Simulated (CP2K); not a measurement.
# Two attempts at CH9PSi2 (SMILES [SiH3]C[SiH2]P)

Wanted: the energy of CH9PSi2, GFN1-xTB.

The results are computed with CP2K 2026.2.

3 further runs of the same task are left out: 3 set aside as unsound or not needed.

### Step 1. The molecule

CH9PSi2 has 13 atoms, charge 0, and is taken as a singlet. As SMILES, `[SiH3]C[SiH2]P`. The shape comes from a force field and isn't a relaxed structure. This is one conformer, not always the lowest.

Bond lengths: Si1–C2 1.787 Å, C2–Si3 1.829 Å, Si3–P4 2.290 Å, Si1–H5 1.498 Å, Si1–H6 1.546 Å, Si1–H7 1.474 Å, C2–H8 1.056 Å, C2–H9 1.136 Å, Si3–H10 1.485 Å, Si3–H11 1.453 Å, P4–H12 1.468 Å, P4–H13 1.388 Å. Some angles: Si1–C2–Si3 104.3°, C2–Si3–P4 108.4°, Si1–C2–H8 112.6°, Si1–C2–H9 111.4°, Si3–C2–H8 111.0°, Si3–C2–H9 112.9°, C2–Si1–H5 114.6°, C2–Si1–H6 109.9°, C2–Si1–H7 113.7°, C2–Si3–H10 111.7°.

### Step 2. First attempt

gas.inp

```
&force_eval
  method QS
  &dft
    &qs
      method XTB
      eps_default 1.0E-10
      &xtb
        gfn_type TBLITE
        &tblite
          method GFN1
        &end tblite
        check_atomic_charges F
      &end xtb
    &end qs
    &poisson
      periodic NONE
      poisson_solver ANALYTIC
    &end poisson
    &scf
      scf_guess ATOMIC
      eps_scf 1.0E-07
      max_scf 3
      added_mos 8
      ignore_convergence_failure T
      &diagonalization
        algorithm STANDARD
      &end diagonalization
      &mixing
        method DIRECT_P_MIXING
        alpha 0.4
      &end mixing
    &end scf
    &print
      &moments
        periodic F
        reference COM
        max_moment 1
      &end moments
      &mo ON
        energies T
        occupation_numbers T
        ndigits 6
        &each
          qs_scf 0
        &end each
        add_last NUMERIC
      &end mo
      &hirshfeld OFF
      &end hirshfeld
    &end print
  &end dft
  &subsys
    &cell
      abc 16.6 16.6 15.4
      periodic NONE
    &end cell
    &coord
      UNIT bohr
      Si    -2.5327999     2.4209281    -1.3804449
      C     -0.7364263     0.6974979     0.9023442
      Si     1.2948403    -1.3638153    -0.9875709
      P      3.8531516    -3.5923694     1.6986748
      H     -0.9953187     4.0753834    -3.0863007
      H     -4.3616769     4.2552853    -0.0300466
      H     -4.1460591     0.8129602    -2.9825547
      H     -1.8868915    -0.3684966     2.1355795
      H      0.3734099     2.0169047     2.1820668
      H      3.1157804     0.1065806    -2.5343117
      H     -0.1184858    -3.1891018    -2.4755412
      H      1.7763426    -4.3996604     3.3508624
      H      4.4028729    -1.5382371     3.2350222
    &end coord
    &topology
      &center_coordinates
      &end center_coordinates
    &end topology
  &end subsys
&end force_eval

&global
  project_name gas
  run_type ENERGY
  print_level MEDIUM
&end global
```

Launch:

```console
$ OMP_NUM_THREADS=1 cp2k.psmp gas.inp > gas.out
```

Output:

```text
CP2K| version string:                                       CP2K version 2026.2
 CP2K| Input file name                                                   gas.inp

 GLOBAL| Basis set file name                                           BASIS_SET
 GLOBAL| Potential file name                                           POTENTIAL
 GLOBAL| Coordinate file name                                      __STD_INPUT__
 GLOBAL| Method name                                                        CP2K
 GLOBAL| Project name                                                        gas
 GLOBAL| Run type                                                         ENERGY
 GLOBAL| FFT library                                                       FFTW3
 GLOBAL| Diagonalization library                                       ScaLAPACK
 GLOBAL| Global print level                                               MEDIUM
 GLOBAL| Total number of message passing processes                             1
 GLOBAL| Number of threads for this process                                    1
 GLOBAL| CPU model name                                 Intel(R) Xeon(R) 6975P-C

[... 48 lines left out ...]
 xTB| tblite SCC mixer min weight:                                     1.000E+00
[... 1 line left out ...]
 xTB| tblite SCC mixer weight factor:                                  1.000E-02
[... 142 lines left out ...]
  Core Hamiltonian energy:                                    -13.43228275175380
[... 1 line left out ...]
  Electrostatic energy:                                         0.00587492740416
[... 1 line left out ...]
  Non-self consistent dispersion energy:                       -0.00544092088548
[... 2 lines left out ...]
  Fermi energy:                                                -0.25651150401510
[... 2 lines left out ...]
  Total energy (extrapolated to T->0):                        -13.29851640256143
[... 1 line left out ...]
 *** WARNING in qs_scf.F:700 :: SCF run NOT converged ***
[... 11 lines left out ...]
 TB_DIPOLE| Dipole type                                             non-periodic
[... 1 line left out ...]
 TB_DIPOLE| Moment [a.u.]           0.22897767      -0.22128820       0.33655395
[... 1 line left out ...]
 TB_DIPOLE| Derivative [a.u.]       0.00000000       0.00000000       0.00000000
[... 46 lines left out ...]
 -------------------------------------------------------------------------------
```

Wall time 0.84 s (1 thread of Intel Xeon 6975P-C (Granite Rapids), shared host); peak memory 0.19 GiB.

### Step 3. Reading the log

No converged result was reached.

What is wrong: few scf steps. Among its listed settings the sound run differs in this, and the input shows the rest: iteration cap 150 in place of 3.

### Step 4. Try two

qs.inp

```
&GLOBAL
    PROJECT_NAME qs
    RUN_TYPE ENERGY
    PRINT_LEVEL MEDIUM
&END

&FORCE_EVAL
    METHOD QS
    &DFT
        &QS
            METHOD XTB
            EPS_DEFAULT 1.0E-10
            &XTB
                GFN_TYPE TBLITE
                &TBLITE
                    METHOD GFN1
                &END
                CHECK_ATOMIC_CHARGES F
            &END
        &END
        &POISSON
            PERIODIC NONE
            POISSON_SOLVER ANALYTIC
        &END
        &SCF
            SCF_GUESS ATOMIC
            EPS_SCF 1.0E-07
            MAX_SCF 150
            ADDED_MOS 8
            &DIAGONALIZATION
                ALGORITHM STANDARD
            &END
            &MIXING
                METHOD DIRECT_P_MIXING
                ALPHA 0.4
            &END
        &END
        &PRINT
            &MOMENTS
                PERIODIC F
                REFERENCE COM
                MAX_MOMENT 1
            &END
            &MO ON
                ENERGIES T
                OCCUPATION_NUMBERS T
                NDIGITS 6
                &EACH
                    QS_SCF 0
                &END
                ADD_LAST NUMERIC
            &END
            &HIRSHFELD OFF
            &END
        &END
    &END
    &SUBSYS
        &CELL
            ABC 16.6 16.6 15.4
            PERIODIC NONE
        &END
        &COORD
            UNIT bohr
            Si    -2.5327999     2.4209281    -1.3804449
            C     -0.7364263     0.6974979     0.9023442
            Si     1.2948403    -1.3638153    -0.9875709
            P      3.8531516    -3.5923694     1.6986748
            H     -0.9953187     4.0753834    -3.0863007
            H     -4.3616769     4.2552853    -0.0300466
            H     -4.1460591     0.8129602    -2.9825547
            H     -1.8868915    -0.3684966     2.1355795
            H      0.3734099     2.0169047     2.1820668
            H      3.1157804     0.1065806    -2.5343117
            H     -0.1184858    -3.1891018    -2.4755412
            H      1.7763426    -4.3996604     3.3508624
            H      4.4028729    -1.5382371     3.2350222
        &END
        &TOPOLOGY
            &CENTER_COORDINATES
            &END
        &END
    &END
&END
```

Launch:

```console
$ OMP_NUM_THREADS=1 cp2k.psmp -i qs.inp -o qs.out
```

Output:

```text
CP2K| version string:                                       CP2K version 2026.2
[...]
 GLOBAL| Method name                                                        CP2K
[...]
 GLOBAL| Run type                                                         ENERGY
[...]
                             - Atoms:                                         13
[...]
                             - Spherical basis functions:                     49
[...]
 Number of electrons:                                                         26
[...]
  *** SCF run converged in    13 steps ***
[...]
  Fermi energy:                                                -0.25653347378697
[...]
 TB_DIPOLE| Moment [Debye]          0.40539083      -0.42622269       0.95220562
 TB_DIPOLE| Derivative [a.u.]       0.00000000       0.00000000       0.00000000
[...]
 ENERGY| Total FORCE_EVAL ( QS ) energy [hartree]            -13.299242134292918
[...]
```

Run time: 0.88 s. Hardware: 1 thread of Intel Xeon 6975P-C (Granite Rapids), shared host; peak memory 0.19 GiB.

### Step 5. Summary of results

At GFN1-xTB:

```
                                 quantity         value
                             total energy  -13.29924 Eh
dipole moment (from atomic charges alone)        1.12 D
                              HOMO energy     -10.61 eV
                              LUMO energy      -6.08 eV
                            HOMO–LUMO gap       4.53 eV
```

The dipole comes from point charges on the atoms alone, without atomic dipoles, so it is partial.
